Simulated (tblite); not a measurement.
**GFN2-xTB run of C2H5FTe (SMILES CC(F)[TeH])**

What is the vertical singlet–triplet gap of C2H5FTe at GFN2-xTB? 

Program for the calculation: tblite 0.8.0.

21 further runs of the same task are left out: 21 set aside as unsound or not needed.

### 1 Starting point

C2H5FTe: 9 atoms, total charge 0, spin state singlet. SMILES: `CC(F)[TeH]`. The shape comes from GFN2-xTB, which is rough for such elements, and wasn't checked as a minimum. This is one conformer, not always the lowest.

Bond lengths: C1–C2 1.507 Å, C2–F3 1.379 Å, C2–Te4 2.192 Å, C1–H5 1.087 Å, C1–H6 1.086 Å, C1–H7 1.089 Å, C2–H8 1.091 Å, Te4–H9 1.645 Å. Some angles: C1–C2–F3 109.8°, C1–C2–Te4 113.8°, F3–C2–Te4 105.1°, C1–C2–H8 111.9°, F3–C2–H8 106.2°, Te4–C2–H8 109.6°, C2–C1–H5 110.4°, C2–C1–H6 109.7°, C2–C1–H7 110.0°, C2–Te4–H9 91.3°.

### 2 Energy and forces at GFN2-xTB

script.py reads:

```python
import json
import numpy as np
from ase import Atoms
from ase.units import Bohr
from tblite.ase import TBLite
from ase.units import kcal, mol as mol_
from ase.units import Debye

atoms = Atoms(["C", "C", "F", "Te", "H", "H", "H", "H", "H"], positions=Bohr * np.array([
    [1.078183, 1.084646, -1.147177],
    [0.165748, -1.254079, 0.198988],
    [0.204733, -3.284741, -1.434850],
    [-3.754924, -1.005164, 1.515164],
    [-0.141163, 1.510874, -2.745564],
    [1.069585, 2.676438, 0.148136],
    [2.994252, 0.795650, -1.842351],
    [1.392464, -1.762529, 1.775530],
    [-3.008860, 1.238904, 3.532125],
]))
start = atoms.get_positions()

atoms.calc = TBLite(method="GFN2-xTB", accuracy=0.1, spin_polarization=1.0, verbosity=0)
print(f"Energy: {atoms.get_potential_energy() / (kcal / mol_):.6f} kcal/mol")
print(f"Dipole: {np.linalg.norm(atoms.get_dipole_moment()) / Debye:.4f} D")
for a, q in zip(atoms, atoms.get_charges()):
    print(f"{a.symbol}{a.index + 1} {q:+.4f}")
print("Forces (eV/angstrom):")
for a, F in zip(atoms, atoms.get_forces()):
    print(f"{a.symbol:<2} {F[0]:11.6f} {F[1]:11.6f} {F[2]:11.6f}")
json.dump(dict(energy=atoms.get_potential_energy(), forces=atoms.get_forces().tolist(), dipole=atoms.get_dipole_moment().tolist(), charges=atoms.get_charges().tolist(),
               symbols=atoms.get_chemical_symbols(), start=start.tolist(), final=atoms.positions.tolist()), open("results.json", "w"))
```

On the command line:

```console
python script.py
```

The log of the run:

```text
Energy: -9183.648873 kcal/mol
Dipole: 1.9335 D
C1 -0.1123
C2 +0.1095
F3 -0.2497
Te4 +0.0354
H5 +0.0568
H6 +0.0443
H7 +0.0534
H8 +0.0309
H9 +0.0316
Forces (eV/angstrom):
C    -0.005034   -0.005673    0.002817
C     0.002326   -0.000181   -0.013365
F    -0.003062    0.006716    0.009918
Te   -0.002238   -0.001089    0.000079
H    -0.000248   -0.004850   -0.002266
H     0.001341    0.004228    0.005458
H     0.007621    0.001689   -0.002524
H    -0.002553    0.001791   -0.001235
H     0.001847   -0.002633    0.001119
```

Run time: 0.44 s. Hardware: 1 thread of Intel Xeon at 2.50GHz (Skylake/Cascade Lake), shared host.

### 3 The triplet

geom.xyz reads:

```xyz
9

C      0.570550     0.573970    -0.607060
C      0.087710    -0.663630     0.105300
F      0.108340    -1.738210    -0.759290
Te    -1.987020    -0.531910     0.801790
H     -0.074700     0.799520    -1.452890
H      0.566000     1.416310     0.078390
H      1.584490     0.421040    -0.974930
H      0.736860    -0.932690     0.939570
H     -1.592220     0.655600     1.869120
```

run.py reads:

```python
# GFN2-xTB energy and gradient
import json
import numpy as np
from tblite.interface import Calculator
from tblite.interface import symbols_to_numbers

symbols = list(map(str, np.loadtxt("geom.xyz", skiprows=2, usecols=0, dtype=str, ndmin=1)))
numbers = np.array(symbols_to_numbers(symbols))
positions = np.loadtxt("geom.xyz", skiprows=2, usecols=(1, 2, 3), ndmin=2) / 0.529177210903

calculator = Calculator("GFN2-xTB", numbers, positions, charge=0, uhf=2)
calculator.set("verbosity", 0)
calculator.set("accuracy", 0.1)
calculator.add("spin-polarization", 1.0)
wfn = calculator.singlepoint()

print(f"Energy: {wfn.get('energy'):.8f} Eh")
eps = np.atleast_2d(wfn.get("orbital-energies")) * 27.211386
occ = np.atleast_2d(wfn.get("orbital-occupations"))
filled = occ.sum(axis=0) if eps.shape[0] == 1 else occ[0]
homo = np.nonzero(filled > 0.5)[0].max()
print(f"HOMO {eps[0, homo]:.4f} eV")
if homo + 1 < eps.shape[1]:
    print(f"LUMO {eps[0, homo + 1]:.4f} eV, gap {eps[0, homo + 1] - eps[0, homo]:.4f} eV")
mu = wfn.get("dipole") * 2.541746
print(f"|mu|: {np.linalg.norm(mu):.4f} D, components " + " ".join(f"{c:.4f}" for c in mu))
q = wfn.get("charges")
g = wfn.get("gradient")
print("atom     charge      dE/dx        dE/dy        dE/dz   (Eh/bohr)")
for i, s in enumerate(symbols):
    print(f"{s:<2}{i + 1:<3} {q[i]:9.4f} {g[i, 0]:12.7f} {g[i, 1]:12.7f} {g[i, 2]:12.7f}")
print(f"gradient norm {np.linalg.norm(g):.6f} Eh/bohr")
out = {k: np.asarray(wfn.get(k)).tolist() for k in ("energy", "gradient", "charges", "dipole", "orbital-energies", "orbital-occupations")}
out.update(symbols=symbols, positions=(positions * 0.529177210903).tolist())
json.dump(out, open("results.json", "w"))
```

On the command line:

```console
python run.py
```

The log of the run:

```text
Energy: -14.50730827 Eh
HOMO -6.7800 eV
LUMO -4.5750 eV, gap 2.2050 eV
|mu|: 2.5461 D, components 1.0120 2.0257 1.1640
atom     charge      dE/dx        dE/dy        dE/dz   (Eh/bohr)
C 1     -0.1011   -0.0065402    0.0002831    0.0019405
C 2      0.0742   -0.0502721   -0.0131021    0.0012413
F 3     -0.2500    0.0058684    0.0023523    0.0001928
Te4      0.1140    0.0862727    0.0357849    0.0112440
H 5      0.0407    0.0007052    0.0005493    0.0003817
H 6      0.0318    0.0004699   -0.0008914   -0.0012928
H 7      0.0454   -0.0012061   -0.0020356    0.0012650
H 8      0.0198   -0.0072403    0.0007218    0.0001534
H 9      0.0252   -0.0280576   -0.0236623   -0.0151259
gradient norm 0.115225 Eh/bohr
```

Run time: 0.37 s. Hardware: 1 thread of Intel Xeon at 2.50GHz (Skylake/Cascade Lake), shared host.

### 4 What came out

Level: GFN2-xTB.

| quantity | value |
| --- | --- |
| singlet: total energy | -14.63508 Eh |
| singlet: dipole moment | 1.93 D |
| singlet: largest force on an atom | 0.014 eV/Å |
| triplet: total energy | -14.50731 Eh |
| triplet: dipole moment | 2.55 D |
| triplet: HOMO energy (as the program lists it) | -6.78 eV |
| triplet: LUMO energy (as the program lists it) | -4.57 eV |
| triplet: largest force on an atom | 4.837 eV/Å |
| vertical energy of the triplet above the singlet | 3.477 eV |

**Reading.** At this shape the triplet lies 3.48 eV (80 kcal/mol) above the singlet. Mulliken charges (singlet) run from -0.25 on F3 to +0.11 on C2. Mulliken charges (triplet) run from -0.25 on F3 to +0.11 on Te4.
